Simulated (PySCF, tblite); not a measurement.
**C3H10Ge2OSi: geometry, infrared bands and NMR shifts**

Wanted: the infrared bands and NMR shifts of C3H10Ge2OSi (`C#C[SiH2][O][GeH2][GeH2][CH3]`), by calculation.

Computed with tblite 0.8.0 and PySCF 2.14.0, with density-fitted response routines of our own, on a single molecule in the gas phase. Atoms count from 0, in the outputs and in this text.

### 1 The molecule as given

17 atoms, charge 0, multiplicity 1; geometry from: force field or distance geometry start.

Bonds of the start (Å): C0–C1 1.20, C1–Si2 1.82, Si2–O3 1.71, O3–Ge4 1.81, Ge4–Ge5 2.39, Ge5–C6 1.95, C0–H7 1.07, Si2–H8 1.47, Si2–H9 1.48, Ge4–H10 1.55, Ge4–H11 1.55, Ge5–H12 1.56, Ge5–H13 1.56, C6–H14 1.11, C6–H15 1.12, C6–H16 1.11.

### 2 Geometry optimisation with GFN2-xTB

Job settings and geometry (Å):

```
{"job": {"kind": "relax", "xc": "GFN2-xTB", "basis": "xTB"}, "charge": 0, "multiplicity": 1}
C     -1.452100     2.427600     0.127600
C     -1.755700     1.321400    -0.239200
Si    -2.173800    -0.366800    -0.764300
O     -0.816200    -1.103900    -1.509000
Ge     0.082400    -1.940400    -0.178300
Ge     1.243900    -0.344200     1.165600
C      2.185600     0.908500     0.006100
H     -1.197800     3.412200     0.447500
H     -3.252400    -0.270600    -1.765400
H     -2.708400    -1.137100     0.376800
H      1.126900    -2.887900    -0.826800
H     -0.867000    -2.801900     0.693600
H      0.225600     0.432700     2.052700
H      2.270500    -1.077200     2.076200
H      1.450600     1.420500    -0.651100
H      2.707300     1.662400     0.641200
H      2.923800     0.356500    -0.604300
```

On the command line:

```sh
OMP_NUM_THREADS=1 python probes_run.py task.json out
```

This one command runs all jobs of the session in turn.

What it wrote:

```text
step      E/eV     max force
  0    -575.41385    2.142
  1    -575.55802    1.481
  2    -575.56562    4.713
  3    -575.69025    1.130
  4    -575.73344    0.614
  5    -575.80033    0.645
  6    -575.82006    0.437
  7    -575.84179    0.342
  8    -575.86338    0.509
  9    -575.88661    0.437
 10    -575.90693    0.323
 11    -575.92451    0.341
 12    -575.93987    0.281
 13    -575.95255    0.255
 14    -575.96204    0.252
 15    -575.96902    0.204
 16    -575.97480    0.191
 17    -575.98063    0.208
 18    -575.98739    0.258
 19    -575.99543    0.264
 20    -576.00444    0.266
 21    -576.01314    0.234
 22    -576.01993    0.195
 23    -576.02468    0.168
 24    -576.02843    0.134
 25    -576.03169    0.135
 26    -576.03484    0.128
 27    -576.03791    0.129
 28    -576.04034    0.103
 29    -576.04194    0.093
 30    -576.04329    0.105
 31    -576.04500    0.148
 32    -576.04711    0.176
 33    -576.04897    0.139
 34    -576.05008    0.075
 35    -576.05071    0.078
 36    -576.05129    0.074
 37    -576.05223    0.117
 38    -576.05357    0.130
 39    -576.05498    0.082
 40    -576.05583    0.051
 41    -576.05623    0.041
 42    -576.05658    0.052
 43    -576.05712    0.075
 44    -576.05777    0.081
 45    -576.05840    0.056
 46    -576.05882    0.037
 47    -576.05907    0.040
 48    -576.05926    0.040
 49    -576.05947    0.037
 50    -576.05967    0.034
 51    -576.05983    0.027
 52    -576.05995    0.028
 53    -576.06007    0.028
 54    -576.06023    0.034
 55    -576.06043    0.037
 56    -576.06065    0.035
 57    -576.06083    0.039
 58    -576.06097    0.045
 59    -576.06110    0.044
 60    -576.06129    0.036
 61    -576.06154    0.043
 62    -576.06177    0.033
 63    -576.06192    0.023
 64    -576.06202    0.023
 65    -576.06215    0.029
 66    -576.06235    0.040
 67    -576.06261    0.038
 68    -576.06283    0.032
 69    -576.06296    0.036
 70    -576.06306    0.034
 71    -576.06321    0.030
 72    -576.06340    0.032
 73    -576.06355    0.024
 74    -576.06363    0.017
 75    -576.06367    0.015
 76    -576.06370    0.017
 77    -576.06376    0.022
 78    -576.06383    0.024
 79    -576.06390    0.018
 80    -576.06394    0.012
 81    -576.06396    0.015
 82    -576.06399    0.013
 83    -576.06402    0.022
 84    -576.06409    0.032
 85    -576.06418    0.036
 86    -576.06428    0.025
 87    -576.06433    0.012
 88    -576.06436    0.010
```

Step by step: (not every step is listed)

```
step  energy from step 0 (eV)  largest force (eV/Å)
   0                   0.0000                2.1418
   1                  -0.1442                1.4809
   2                  -0.1518                4.7125
   3                  -0.2764                1.1302
   4                  -0.3196                0.6139
   5                  -0.3865                0.6454
   6                  -0.4062                0.4374
   7                  -0.4279                0.3417
   8                  -0.4495                0.5094
  15                  -0.5552                0.2038
  22                  -0.6061                0.1952
  29                  -0.6281                0.0933
  36                  -0.6374                0.0737
  43                  -0.6433                0.0751
  50                  -0.6458                0.0344
  57                  -0.6470                0.0387
  64                  -0.6482                0.0228
  71                  -0.6494                0.0296
  78                  -0.6500                0.0237
  83                  -0.6502                0.0218
  84                  -0.6502                0.0324
  85                  -0.6503                0.0359
  86                  -0.6504                0.0245
  87                  -0.6505                0.0122
  88                  -0.6505                0.0102
```

Close pairs (by a distance rule), those that changed most:

```
   bond  before (Å)  after (Å)  change (Å)
Si2–Ge4       2.812      3.211      +0.398
 Si2–O3       1.715      1.622      -0.093
 O3–Ge4       1.811      1.758      -0.053
Ge5–H12       1.558      1.510      -0.048
 C1–Si2       1.817      1.860      +0.044
Ge5–H13       1.556      1.514      -0.041
Ge4–H10       1.552      1.520      -0.032
 C6–H15       1.115      1.087      -0.029
```

The next job starts from the end point, and lists it.

### 3 Harmonic vibrations with GFN2-xTB

Job settings and geometry (Å):

```
{"job": {"kind": "ir", "xc": "GFN2-xTB", "basis": "xTB"}, "charge": 0, "multiplicity": 1}
C     -1.271592     2.340679     0.108450
C     -1.750914     1.297104    -0.249850
Si    -2.440482    -0.348518    -0.776288
O     -1.252581    -1.449458    -0.863751
Ge     0.180637    -2.051357    -0.042742
Ge     1.281195    -0.314142     1.189475
C      2.175447     1.002262     0.026680
H     -0.870925     3.264223     0.418986
H     -2.934993    -0.267453    -2.149835
H     -3.416032    -0.767846     0.235868
H      0.932240    -2.640709    -1.225675
H     -0.347317    -3.241536     0.747452
H      0.348388     0.380035     2.152294
H      2.321540    -0.950111     2.087561
H      1.444509     1.483946    -0.618176
H      2.680701     1.766947     0.610651
H      2.913181     0.507965    -0.602152
```

What it wrote:

```text
mode    cm-1     km/mol
  1      -8.1      0.30
  2      50.4      1.79
  3      58.5      0.08
  4      66.4      1.75
  5      82.7      1.09
  6     107.0      1.66
  7     126.9      0.67
  8     176.0     10.56
  9     203.7      1.66
 10     242.5      4.11
 11     315.2     10.58
 12     333.8     50.39
 13     368.2      7.47
 14     396.4     55.90
 15     511.6     90.74
 16     563.7     73.57
 17     579.4     62.88
 18     602.4    211.16
 19     614.2     72.73
 20     620.0    123.18
 21     639.2     28.32
 22     670.7    108.93
 23     681.7    169.44
 24     685.1     51.15
 25     744.9    316.53
 26     769.5    125.62
 27     779.9    666.51
 28     820.3     71.45
 29     835.8     99.32
 30     860.2    139.57
 31     941.0    454.24
 32    1315.2      5.60
 33    1450.4      0.18
 34    1454.5      0.42
 35    1785.5    430.08
 36    1860.4    390.90
 37    1878.7    586.85
 38    1944.9    618.04
 39    2195.1    323.13
 40    2204.3     43.80
 41    2243.9    280.64
 42    3000.5     16.10
 43    3011.6     10.75
 44    3015.1     22.97
 45    3339.3      2.11
```

Which atoms move in the most intense modes:

```
cm⁻¹  km/mol                         atoms
 745   316.5    H9 44 %, H8 36 %, Si2 14 %
 780   666.5  H15 18 %, H10 16 %, H11 15 %
 941   454.2             O3 69 %, Si2 24 %
1786   430.1            H11 63 %, H10 35 %
1860   390.9            H10 52 %, H11 34 %
1879   586.9  H13 59 %, H12 26 %, H10 11 %
1945   618.0            H12 66 %, H13 32 %
2195   323.1                       H9 91 %
```

### 4 NMR shieldings: PBE0/pcSseg-1

Settings changed since step 3:

```diff
@@ -1,2 +1,2 @@
-{"job": {"kind": "ir", "xc": "GFN2-xTB", "basis": "xTB"}, "charge": 0, "multiplicity": 1}
+{"job": {"kind": "nmr", "xc": "PBE0", "basis": "pcSseg-1"}, "charge": 0, "multiplicity": 1}
 C     -1.271592     2.340679     0.108450
```

Method: GIAO PBE0/pcSseg-1 NMR shielding, non-relativistic, gas phase.

What it wrote:

```text
coarse grid: 66688 points
cycle   1  E = -4637.4841857443  dE = -7.476e-01  |g| = 1.471e+00  |ddm| = 3.989e+00
cycle   2  E = -4637.0759103159  dE =  4.083e-01  |g| = 2.002e+00  |ddm| = 2.301e+00
cycle   3  E = -4637.6726955448  dE = -5.968e-01  |g| = 4.440e-01  |ddm| = 1.858e+00
cycle   4  E = -4637.7082816500  dE = -3.559e-02  |g| = 9.839e-02  |ddm| = 3.742e-01
cycle   5  E = -4637.7090896317  dE = -8.080e-04  |g| = 4.944e-02  |ddm| = 9.319e-02
cycle   6  E = -4637.7096609459  dE = -5.713e-04  |g| = 1.518e-02  |ddm| = 4.028e-02
cycle   7  E = -4637.7097126907  dE = -5.174e-05  |g| = 3.364e-03  |ddm| = 1.278e-02
cycle   8  E = -4637.7097156344  dE = -2.944e-06  |g| = 6.614e-04  |ddm| = 3.486e-03
final grid: 136560 points
cycle   9  E = -4637.7096679100  dE = -1.908e-08  |g| = 7.959e-04  |ddm| = 2.299e-03
cycle  10  E = -4637.7096677601  dE =  1.499e-07  |g| = 1.120e-03  |ddm| = 1.530e-03
cycle  11  E = -4637.7096680483  dE = -2.882e-07  |g| = 2.682e-04  |ddm| = 9.055e-04
cycle  12  E = -4637.7096680665  dE = -1.818e-08  |g| = 2.515e-05  |ddm| = 1.907e-04
cycle  13  E = -4637.7096680667  dE = -1.774e-10  |g| = 7.814e-06  |ddm| = 2.894e-05
converged SCF energy = -4637.7096680667

GIAO shielding tensors (ppm)
atom      isotropic    diamagn.    paramagn.     s11        s22        s33       span
  0 C       82.355     261.913    -179.558      0.011      6.214    240.841    240.830
  1 C       92.890     264.440    -171.550     -9.206      4.103    283.773    292.979
  2 Si     399.814     880.688    -480.874    352.595    381.091    465.755    113.160
  3 O      335.921     404.463     -68.543    242.216    356.558    408.988    166.772
  4 Ge    1368.818    2754.750   -1385.932   1183.997   1316.801   1605.658    421.661
  5 Ge    1572.478    2758.260   -1185.782   1508.610   1530.802   1678.021    169.411
  6 C      192.310     253.155     -60.846    187.357    193.541    196.030      8.673
  7 H       29.741      34.041      -4.300     24.194     26.379     38.650     14.456
  8 H       26.522      27.953      -1.431     22.589     24.435     32.540      9.951
  9 H       26.532      28.319      -1.787     23.053     24.427     32.115      9.062
 10 H       26.075      28.687      -2.612     19.393     21.797     37.035     17.642
 11 H       25.978      28.254      -2.276     18.937     21.776     37.222     18.285
 12 H       27.296      31.952      -4.657     21.123     22.698     38.066     16.943
 13 H       27.984      30.117      -2.132     20.965     22.494     40.494     19.530
 14 H       30.645      34.520      -3.875     24.502     29.484     37.950     13.448
 15 H       31.137      30.328       0.810     25.848     27.355     40.210     14.362
 16 H       31.174      30.813       0.360     25.766     28.134     39.622     13.856
```

It took 97 s on 1 thread of Arm Neoverse N1, shared host; peak memory 1.1 GiB.

The references, computed at this level on geometries of the same kind, shield at (ppm): 1H TMS 31.72, 13C TMS 186.9, 29Si TMS 349.2, 17O H2O 336.1, 73Ge GeMe4 1331. Their shielding less the atom's gives the shift. The references are single molecules in the gas phase, so shifts against H2O, NH3, PH3, H3PO4 or CFCl3 are not on the usual liquid scales and can be off by tens of ppm. Atoms listed in one row are averaged.

```
        atoms                               environment  σ (ppm)  δ (ppm)
           C0                    terminal alkyne carbon     82.4    104.6
           C1                             alkyne carbon     92.9     94.0
           C6                methyl carbon bonded to Ge    192.3     -5.4
     H10, H11   hydrogen on a germanium bonded to Ge, O    26.03     5.69
       H8, H9      hydrogen on a silicon bonded to C, O    26.53     5.19
     H12, H13   hydrogen on a germanium bonded to C, Ge    27.64     4.08
           H7      hydrogen on a terminal alkyne carbon    29.74     1.98
H14, H15, H16  hydrogen on a methyl carbon bonded to Ge    30.99     0.73
          Si2               silicon bonded to C, O, 2 H    399.8    -50.7
           O3                   oxygen bonded to Ge, Si    335.9      0.2
          Ge4            germanium bonded to Ge, O, 2 H     1369      -38
          Ge5            germanium bonded to C, Ge, 2 H     1572     -242
```

The run also stored atomic charges by several schemes (e):

```
atoms  Mulliken    IAO  Hirshfeld  ESP fit
   C0     -0.18  -0.19      -0.07    -0.34
   C1     -0.22  -0.35      -0.15    -0.17
  Si2      0.92   1.03       0.41     0.60
   O3     -0.83  -0.85      -0.33    -0.40
  Ge4      0.55   0.62       0.33     0.23
  Ge5      0.05   0.36       0.25     0.37
   C6     -0.54  -0.66      -0.20    -0.40
```

Mayer bond orders: C0–C1 2.55, C1–Si2 0.88, Si2–O3 1.03, O3–Ge4 0.71, Ge4–Ge5 0.91, Ge5–C6 1.00.

### 5 What came out

| quantity | value |
| --- | --- |
| strongest single infrared mode (GFN2-xTB) | 780 cm⁻¹, 667 km/mol |
| zero-point energy (GFN2-xTB) | 64.5 kcal/mol |
| 13C shifts against TMS (PBE0/pcSseg-1) | 104.6, 94.0, -5.4 ppm |
| 1H shifts against TMS (PBE0/pcSseg-1, means over atoms taken as alike) | 5.69, 5.19, 4.08, 1.98, 0.73 ppm |
| 29Si shifts against TMS (PBE0/pcSseg-1) | -50.7 ppm |
| 17O shifts against H2O (PBE0/pcSseg-1) | 0.2 ppm |
| 73Ge shifts against GeMe4 (PBE0/pcSseg-1) | -38, -242 ppm |

In words: Over 88 steps the energy fell by 0.651 eV; of the close pairs, Si2–Ge4 changed most, 2.812 to 3.211 Å. The lowest mode is slightly imaginary (8i cm⁻¹), a soft motion within the noise of the Hessian, so the minimum is not strictly shown. The strongest single mode, at 780 cm⁻¹, has its largest shares on H15, H10 and H11 (the list is cut at 3 atoms). Unscaled tight-binding wavenumbers are off by several per cent, some by more. Its intensities can rank the bands wrongly. At PBE0/pcSseg-1: Shielding is most anisotropic at Ge4 (span 422 ppm, paramagnetic term -1386 ppm). Spin-orbit coupling is left out, which matters for shieldings and couplings at and beside the heavy atoms.
